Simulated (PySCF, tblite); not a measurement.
# C5H9NSeSi2: geometry, infrared bands and NMR shifts

Aim: predict the infrared bands and NMR shifts of C5H9NSeSi2 (`C#C[Si@@H]([SeH])C[C@@H]([SiH3])C#N`).

The runs use tblite 0.8.0 and PySCF 2.14.0, with density-fitted response routines of our own; the level of theory stands in each step. All values are computed, except where a source is named. Atoms are numbered from 0 throughout.

## Step 1: The molecule as given

18 atoms, charge 0, multiplicity 1; geometry from: force field or distance geometry start.

Bonds of the start (Å): C0–C1 1.21, C1–Si2 1.81, Si2–Se3 2.30, Si2–C4 1.87, C4–C5 1.54, C5–Si6 1.88, C5–C7 1.46, C7–N8 1.16, C0–H9 1.07, Si2–H10 1.47, Se3–H11 1.54, C4–H12 1.11, C4–H13 1.10, C5–H14 1.12, Si6–H15 1.46, Si6–H16 1.47, Si6–H17 1.47.

## Step 2: Relaxing the molecule with GFN2-xTB

The job: settings as JSON, then the geometry in Å.

```
{"job": {"kind": "relax", "xc": "GFN2-xTB", "basis": "xTB"}, "charge": 0, "multiplicity": 1}
C     -3.428100    -1.670900     1.560600
C     -2.686800    -1.184000     0.743900
Si    -1.535300    -0.468700    -0.458400
Se    -2.407100     1.516200    -1.220600
C      0.121900    -0.165700     0.361700
C      1.154300     0.409800    -0.625200
Si     2.703800     0.936800     0.299400
C      1.547800    -0.575700    -1.634500
N      1.845900    -1.363800    -2.438400
H     -4.103600    -2.090100     2.275400
H     -1.389600    -1.396400    -1.591600
H     -2.331300     2.092100     0.207400
H      0.481700    -1.118800     0.799700
H     -0.044500     0.552700     1.182500
H      0.745900     1.318500    -1.126600
H      3.677000     1.491100    -0.632900
H      3.288100    -0.228500     0.987000
H      2.351400     1.951800     1.298900
```

Run with:

```sh
> OMP_NUM_THREADS=1 python probes_run.py task.json out
```

This one command runs all jobs of the session in turn.

The program printed:

```text
step      E/eV     max force
  0    -673.25837    2.491
  1    -673.29169    5.913
  2    -673.42351    0.866
  3    -673.45445    0.575
  4    -673.46143    2.007
  5    -673.47790    0.539
  6    -673.48379    0.310
  7    -673.49063    0.174
  8    -673.49455    0.148
  9    -673.49662    0.131
 10    -673.49944    0.124
 11    -673.50202    0.119
 12    -673.50414    0.115
 13    -673.50574    0.133
 14    -673.50729    0.125
 15    -673.50858    0.096
 16    -673.50933    0.058
 17    -673.50968    0.041
 18    -673.50991    0.033
 19    -673.51013    0.034
 20    -673.51027    0.030
 21    -673.51038    0.025
 22    -673.51048    0.030
 23    -673.51061    0.038
 24    -673.51074    0.031
 25    -673.51084    0.029
 26    -673.51093    0.024
 27    -673.51103    0.023
 28    -673.51113    0.029
 29    -673.51123    0.023
 30    -673.51129    0.027
 31    -673.51134    0.022
 32    -673.51140    0.022
 33    -673.51145    0.022
 34    -673.51150    0.027
 35    -673.51155    0.023
 36    -673.51159    0.015
 37    -673.51163    0.013
 38    -673.51166    0.013
 39    -673.51168    0.013
 40    -673.51170    0.011
 41    -673.51172    0.014
 42    -673.51175    0.010
```

The steps of the relaxation: (not every step is listed)

```csv
step,energy from step 0 (eV),largest force (eV/Å)
0,0.0000,2.4910
1,-0.0333,5.9129
2,-0.1651,0.8664
3,-0.1961,0.5753
4,-0.2031,2.0072
5,-0.2195,0.5385
6,-0.2254,0.3099
7,-0.2323,0.1741
8,-0.2362,0.1480
10,-0.2411,0.1243
12,-0.2458,0.1150
14,-0.2489,0.1249
16,-0.2510,0.0582
18,-0.2515,0.0328
20,-0.2519,0.0302
22,-0.2521,0.0301
24,-0.2524,0.0307
26,-0.2526,0.0236
28,-0.2528,0.0288
30,-0.2529,0.0273
32,-0.2530,0.0224
34,-0.2531,0.0266
36,-0.2532,0.0148
37,-0.2533,0.0130
38,-0.2533,0.0129
39,-0.2533,0.0135
40,-0.2533,0.0112
41,-0.2533,0.0137
42,-0.2534,0.0100
```

Close pairs (by a distance rule), those that changed most:

```csv
bond,before (Å),after (Å),change (Å)
Se3–H11,1.542,1.437,-0.105
C5–Si6,1.880,1.927,+0.047
Si2–C4,1.874,1.913,+0.040
C1–Si2,1.812,1.849,+0.038
C5–C7,1.464,1.429,-0.035
C7–N8,1.165,1.145,-0.019
C4–H12,1.109,1.090,-0.019
C5–H14,1.115,1.097,-0.018
```

The end geometry stands in the next job.

## Step 3: Infrared spectrum with GFN2-xTB

The job: settings as JSON, then the geometry in Å.

```
{"job": {"kind": "ir", "xc": "GFN2-xTB", "basis": "xTB"}, "charge": 0, "multiplicity": 1}
C     -3.460137    -1.685099     1.586040
C     -2.691010    -1.244060     0.773872
Si    -1.545071    -0.515137    -0.481514
Se    -2.386466     1.516859    -1.203208
C      0.137123    -0.184796     0.368126
C      1.169535     0.410617    -0.597391
Si     2.776438     0.954171     0.315792
C      1.514073    -0.546946    -1.600895
N      1.803812    -1.339545    -2.375393
H     -4.127211    -2.081445     2.296718
H     -1.457860    -1.319339    -1.693562
H     -2.395276     2.125727     0.097945
H      0.522500    -1.117958     0.779981
H     -0.000773     0.498927     1.209030
H      0.740226     1.284301    -1.103535
H      3.708688     1.501182    -0.664923
H      3.325343    -0.218259     0.994582
H      2.357307     1.967116     1.286679
```

The program printed:

```text
mode    cm-1     km/mol
  1      21.0      2.63
  2      43.1      1.88
  3      51.1      9.32
  4      60.5      1.44
  5      75.5      4.92
  6     112.9      6.55
  7     119.1      0.96
  8     151.6      5.03
  9     175.4      1.16
 10     216.2      3.92
 11     241.7      7.26
 12     256.9      9.40
 13     271.4     21.71
 14     339.6     53.49
 15     448.8      0.18
 16     506.3     13.54
 17     537.2     46.54
 18     549.8     47.61
 19     558.1     73.87
 20     585.2     99.19
 21     639.1     40.10
 22     676.7     20.44
 23     682.2     30.57
 24     692.2    174.29
 25     736.2     27.90
 26     741.7    222.64
 27     764.4    203.71
 28     773.3    167.72
 29     779.6     83.16
 30     785.6    399.90
 31     974.8      9.27
 32    1077.5      3.30
 33    1106.7     64.70
 34    1128.8     23.06
 35    1245.6     17.87
 36    1283.2      7.50
 37    1464.8      2.64
 38    2077.3    338.64
 39    2202.5     44.41
 40    2270.1    228.49
 41    2294.0    230.12
 42    2306.6    189.36
 43    2313.4    314.21
 44    2388.7    270.32
 45    2897.9     21.07
 46    2957.6     33.80
 47    2990.9     21.65
 48    3357.4      0.28
```

Which atoms move in the most intense modes:

```csv
cm⁻¹,km/mol,atoms
742,222.6,"C4 38 %, Si2 34 %"
764,203.7,"H15 53 %, H17 29 %"
786,399.9,"H17 35 %, H16 26 %, H15 24 %"
2077,338.6,H11 99 %
2270,228.5,H17 97 %
2294,230.1,H16 96 %
2313,314.2,H15 94 %
2389,270.3,"C7 60 %, N8 39 %"
```

## Step 4: Shielding tensors: PBE0/pcSseg-1

Same as in step 3 but for these lines:

```diff
@@ -1,2 +1,2 @@
-{"job": {"kind": "ir", "xc": "GFN2-xTB", "basis": "xTB"}, "charge": 0, "multiplicity": 1}
+{"job": {"kind": "nmr", "xc": "PBE0", "basis": "pcSseg-1"}, "charge": 0, "multiplicity": 1}
 C     -3.460137    -1.685099     1.586040
```

Method: GIAO PBE0/pcSseg-1 NMR shielding, non-relativistic, gas phase.

The program printed:

```text
coarse grid: 73424 points
cycle   1  E = -3229.9633889848  dE = -9.300e-02  |g| = 8.424e-01  |ddm| = 4.158e+00
cycle   2  E = -3229.8506825089  dE =  1.127e-01  |g| = 9.755e-01  |ddm| = 1.411e+00
cycle   3  E = -3230.0053061573  dE = -1.546e-01  |g| = 4.655e-01  |ddm| = 1.062e+00
cycle   4  E = -3230.0498610603  dE = -4.455e-02  |g| = 7.129e-02  |ddm| = 3.303e-01
cycle   5  E = -3230.0509036795  dE = -1.043e-03  |g| = 2.074e-02  |ddm| = 7.993e-02
cycle   6  E = -3230.0509893396  dE = -8.566e-05  |g| = 1.058e-02  |ddm| = 2.593e-02
cycle   7  E = -3230.0510169401  dE = -2.760e-05  |g| = 3.166e-03  |ddm| = 9.395e-03
cycle   8  E = -3230.0510193828  dE = -2.443e-06  |g| = 8.006e-04  |ddm| = 3.050e-03
final grid: 152312 points
cycle   9  E = -3230.0510364355  dE =  3.213e-08  |g| = 1.112e-03  |ddm| = 3.688e-03
cycle  10  E = -3230.0510358291  dE =  6.064e-07  |g| = 1.958e-03  |ddm| = 2.277e-03
cycle  11  E = -3230.0510366946  dE = -8.655e-07  |g| = 3.772e-04  |ddm| = 1.414e-03
cycle  12  E = -3230.0510367308  dE = -3.616e-08  |g| = 3.315e-05  |ddm| = 3.403e-04
cycle  13  E = -3230.0510367311  dE = -2.783e-10  |g| = 9.016e-06  |ddm| = 4.031e-05
converged SCF energy = -3230.0510367311

GIAO shielding tensors (ppm)
atom      isotropic    diamagn.    paramagn.     s11        s22        s33       span
  0 C       79.829     260.376    -180.547     -1.600      3.368    237.720    239.320
  1 C       99.103     259.371    -160.268     -2.197      7.114    292.391    294.588
  2 Si     377.529     879.278    -501.749    317.916    396.254    418.417    100.501
  3 Se    2171.796    3001.141    -829.344   1974.047   1991.548   2549.794    575.748
  4 C      163.177     255.306     -92.129    154.985    156.940    177.605     22.619
  5 C      182.225     253.534     -71.310    169.547    180.307    196.819     27.272
  6 Si     404.011     878.617    -474.606    374.732    380.627    456.674     81.943
  7 C       60.911     261.388    -200.477    -59.325    -52.957    295.014    354.339
  8 N      -32.449     340.732    -373.181   -195.259   -189.151    287.063    482.322
  9 H       29.458      32.896      -3.438     24.335     24.536     39.503     15.169
 10 H       26.228      28.230      -2.002     22.578     24.794     31.311      8.733
 11 H       31.518      31.193       0.324     22.178     26.185     46.190     24.012
 12 H       30.267      33.830      -3.563     25.206     30.332     35.264     10.058
 13 H       30.903      34.702      -3.799     26.026     30.904     35.780      9.754
 14 H       29.199      31.351      -2.152     23.832     28.764     35.001     11.169
 15 H       27.412      27.354       0.058     23.665     25.287     33.283      9.619
 16 H       27.645      28.354      -0.709     24.204     26.278     32.453      8.250
 17 H       27.820      28.723      -0.904     24.007     26.486     32.966      8.959
```

Run time: 1.8 min. Hardware: 1 thread of Arm Neoverse N1, shared host; peak memory 1.1 GiB.

Shifts follow as δ = σ(reference) − σ, with reference shieldings (ppm) from runs at the same level and on the same kind of geometry: ¹H TMS 31.72, ¹³C TMS 186.9, ²⁹Si TMS 349.2, ¹⁵N NH3 267.7, ⁷⁷Se Me2Se 1758. The references are single molecules in the gas phase, so shifts against H2O, NH3, PH3, H3PO4 or CFCl3 are not on the usual liquid scales and can be off by tens of ppm. Atoms listed in one row are averaged.

```csv
atoms,environment,σ (ppm),δ (ppm)
C7,nitrile carbon,60.9,126.0
C0,terminal alkyne carbon,79.8,107.1
C1,alkyne carbon,99.1,87.8
C4,sp3 CH2 bonded to Si,163.2,23.7
C5,"sp3 CH bonded to Si, α to a nitrile",182.2,4.7
H10,"hydrogen on a silicon bonded to 2 C, Se",26.23,5.49
"H15, H16, H17",hydrogen on a silicon bonded to C,27.63,4.09
H14,"hydrogen on an sp3 CH bonded to Si, α to a nitrile",29.20,2.52
H9,hydrogen on a terminal alkyne carbon,29.46,2.26
H12,hydrogen on an sp3 CH2 bonded to Si,30.27,1.45
H13,hydrogen on an sp3 CH2 bonded to Si,30.90,0.81
H11,hydrogen on a selenium bonded to Si,31.52,0.20
Si2,"silicon bonded to 2 C, Se, H",377.5,-28.4
Si6,"silicon bonded to C, 3 H",404.0,-54.9
Se3,"selenium bonded to Si, H",2172,-413
N8,nitrile nitrogen,-32.4,300.2
```

The run also stored atomic charges by several schemes (e):

```csv
atoms,Mulliken,IAO,Hirshfeld,ESP fit
C0,-0.19,-0.17,-0.07,-0.19
C1,-0.17,-0.33,-0.16,-0.37
Si2,0.86,0.80,0.35,0.57
Se3,-0.41,-0.23,-0.08,-0.29
C4,-0.48,-0.52,-0.15,-0.30
C5,-0.57,-0.40,-0.09,-0.21
Si6,0.56,0.63,0.34,0.39
C7,0.10,0.13,0.08,0.41
N8,-0.24,-0.26,-0.23,-0.50
```

Mayer bond orders: C0–C1 2.54, C1–Si2 0.91, Si2–Se3 0.96, Si2–C4 0.88, C4–C5 1.00, C5–Si6 0.82, C5–C7 1.00, C7–N8 3.03.

## Step 5: What came out

```
                                                              quantity                                         value
                             strongest single infrared mode (GFN2-xTB)                          786 cm⁻¹, 400 km/mol
                                          zero-point energy (GFN2-xTB)                                 69.9 kcal/mol
                                ¹³C shifts against TMS (PBE0/pcSseg-1)             126.0, 107.1, 87.8, 23.7, 4.7 ppm
¹H shifts against TMS (PBE0/pcSseg-1, means over atoms taken as alike)  5.49, 4.09, 2.52, 2.26, 1.45, 0.81, 0.20 ppm
                               ²⁹Si shifts against TMS (PBE0/pcSseg-1)                              -28.4, -54.9 ppm
                             ⁷⁷Se shifts against Me2Se (PBE0/pcSseg-1)                                      -413 ppm
                                ¹⁵N shifts against NH3 (PBE0/pcSseg-1)                                     300.2 ppm
```

What this shows: Relaxing lowered the energy by 0.253 eV in 42 steps; the close pair that moved most is Se3–H11, from 1.542 to 1.437 Å. No mode is imaginary among the 48: a minimum at this level. The strongest single mode, at 786 cm⁻¹, has its largest shares on H17, H16 and H15 (the list is cut at 3 atoms). Unscaled tight-binding wavenumbers are off by several per cent, some by more. Its intensities can rank the bands wrongly. At PBE0/pcSseg-1: The largest span, 576 ppm, is at Se3, where the paramagnetic term is -829 ppm. Spin-orbit coupling is left out, which matters for shieldings and couplings at and beside the heavy atoms.
